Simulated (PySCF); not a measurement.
# C3H6SeSi: the cost of one run

The runs use PySCF 2.14.0, with density-fitted response routines of our own; the level of theory stands in each step. All values are computed, except where a source is named. Atoms are numbered from 0 throughout.

## 1. The starting structure

11 atoms, charge 0, multiplicity 1; geometry from: PBE0-D3(BJ)/def2-SVP.

Bonds of the start (Å): C0–C1 1.33, C1–C2 1.52, C2–Si3 1.90, Si3–Se4 2.29, Se4–C1 1.94, C0–H5 1.09, C0–H6 1.09, C2–H7 1.10, C2–H8 1.10, Si3–H9 1.49, Si3–H10 1.49.

## 2. X-ray photoelectron lines: SCAN, X2C

What the job is given:

```
{"job": {"kind": "xps"}, "charge": 0, "multiplicity": 1}
C      2.073105     0.139406     0.172600
C      0.755412    -0.005241     0.307132
C     -0.287699    -0.177059    -0.781271
Si    -1.801285     0.029843     0.342010
Se    -0.208831     0.008795     1.987504
H      2.525985     0.126646    -0.823464
H      2.734812     0.273315     1.031407
H     -0.175055     0.547634    -1.602973
H     -0.243709    -1.189935    -1.215907
H     -2.550591     1.313772     0.203619
H     -2.782087    -1.095120     0.364283
```

Level: delta-SCF UKS SCAN, pcX-2 on the ionised atom, pcseg-1 elsewhere, spin-free X2C.

Run with:

```sh
$ OMP_NUM_THREADS=1 python probes_run.py task.json out
```

The driver reads the jobs from task.json and runs them one after another.

Q: Estimate the wall time and peak memory of this first job on 1 thread of Arm Neoverse V2, shared host.

About 31 s, with a peak of 0.54 GiB.
